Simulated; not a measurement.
# NaVS2: the cost of one run

Computed with an electronic-structure code (DFT PBE+U (U_eff = 2 eV on V d, around-mean-field double counting), plane waves, PAW, unless a step's input says otherwise).

1 further run of the same task is left out (it didn't finish).

## Step 1: The structure to begin with

It takes space group R3m (No. 160, trigonal). The conventional cell has a = 3.346 Å, b = 3.346 Å, c = 21.020 Å, α = 90.00°, β = 90.00°, γ = 120.00°. Na (site symmetry 3m) has 6 S at 2.80 to 3.07 Å as nearest neighbours. Around V (site symmetry 3m) lie 6 S at 2.27 to 2.39 Å. S (site symmetry 3m) is surrounded by 3 V at 2.27 Å and 3 Na at 3.07 Å. Around S (site symmetry 3m) lie 3 V at 2.39 Å and 3 Na at 2.80 Å.

As a file:

```cif
data_structure
_symmetry_space_group_name_H-M 'P 1'
_symmetry_Int_Tables_number 1
_cell_length_a 7.2681
_cell_length_b 7.2681
_cell_length_c 14.5362
_cell_angle_alpha 26.616
_cell_angle_beta 26.616
_cell_angle_gamma 26.616
_cell_volume 135.87
loop_
_atom_site_label
_atom_site_type_symbol
_atom_site_fract_x
_atom_site_fract_y
_atom_site_fract_z
_atom_site_occupancy
Na1 Na 0.83000 0.83000 0.41500 1
V1 V 0.00000 0.00000 0.00000 1
S1 S 0.61000 0.61000 0.30500 1
S2 S 0.40000 0.40000 0.20000 1
Na2 Na 0.83000 0.83000 0.91500 1
V2 V 0.00000 0.00000 0.50000 1
S3 S 0.61000 0.61000 0.80500 1
S4 S 0.40000 0.40000 0.70000 1
```

Magnetic order typed: antiferromagnetic, doubled cell 0 0 1/2.

An earlier series on this cell reached its lowest free state from «from atoms, default search», perhaps among other starts.

## Step 2: Random orbitals: single harmonics, second filling

Contents of input.yaml:

```yaml
crystal:
  lattice:
    - [1.67299999, 0.965907, 7.00667088]
    - [-1.67299999, 0.965907, 7.00667088]
    - [0.0, -3.86362798, 14.01334176]
  atoms:
    - { symbol: Na, position: [0.83, 0.83, 0.415] }
    - { symbol: V, position: [0.0, 0.0, 0.0], spin: 0.3 }
    - { symbol: S, position: [0.61, 0.61, 0.305] }
    - { symbol: S, position: [0.4, 0.4, 0.2] }
    - { symbol: Na, position: [0.83, 0.83, 0.915] }
    - { symbol: V, position: [0.0, 0.0, 0.5], spin: -0.3 }
    - { symbol: S, position: [0.61, 0.61, 0.805] }
    - { symbol: S, position: [0.4, 0.4, 0.7] }
basis:
  ecutwfc: 420
  ecutrho_ratio: 4
kpoints:
  mp_grid: { grid: [7, 7, 4] }
hamiltonian:
  xc: pbe
  hubbard:
    sites:
      - { site: 1, l: d, u_eff: 2.0, starting_ns: [{ spin: up, occupation_matrix: s1up }, { spin: down, occupation_matrix: s1down }] }
      - { site: 5, l: d, u_eff: 2.0, starting_ns: [{ spin: up, occupation_matrix: s5up }, { spin: down, occupation_matrix: s5down }] }
    double_counting: amf
    occupation_matrices:
      s1up:
        matrix:
          - [0.02, 0.0, 0.0, 0.0, 0.0]
          - [0.0, 0.02, 0.0, 0.0, 0.0]
          - [0.0, 0.0, 0.97, 0.0, 0.0]
          - [0.0, 0.0, 0.0, 0.02, 0.0]
          - [0.0, 0.0, 0.0, 0.0, 0.02]
      s1down:
        matrix:
          - [0.02, 0.0, 0.0, 0.0, 0.0]
          - [0.0, 0.02, 0.0, 0.0, 0.0]
          - [0.0, 0.0, 0.02, 0.0, 0.0]
          - [0.0, 0.0, 0.0, 0.02, 0.0]
          - [0.0, 0.0, 0.0, 0.0, 0.97]
      s5up:
        matrix:
          - [0.02, 0.0, 0.0, 0.0, 0.0]
          - [0.0, 0.02, 0.0, 0.0, 0.0]
          - [0.0, 0.0, 0.02, 0.0, 0.0]
          - [0.0, 0.0, 0.0, 0.02, 0.0]
          - [0.0, 0.0, 0.0, 0.0, 0.97]
      s5down:
        matrix:
          - [0.02, 0.0, 0.0, 0.0, 0.0]
          - [0.0, 0.02, 0.0, 0.0, 0.0]
          - [0.0, 0.0, 0.97, 0.0, 0.0]
          - [0.0, 0.0, 0.0, 0.02, 0.0]
          - [0.0, 0.0, 0.0, 0.0, 0.02]
    ns_hold: { iters: 5 }
scf:
  occupations: { method: gaussian, width: 0.05 }
  lower_state_search: "off"
  max_iter: 150
output:
  forces: true
  stress: true
  eigenvalues: true
  populations: true
  hubbard: { sites: [{ site: 1, l: d }, { site: 5, l: d }] }
magnetization:
  spin_polarized: true
```

The typed matrices put 0.97 on the chosen orbitals and 0.02 on the others, and are held for 5 cycles.

Started as:

```sh
dft run input.yaml --threads 4 --pin off --max-ram 6144MiB --backend cpu --events-out ev --progress --plain --runs-dir out
```

Q: Estimate wall time and peak memory on 4 threads of Arm Neoverse V1, shared host.

About 27 s, with a peak of 0.87 GiB.
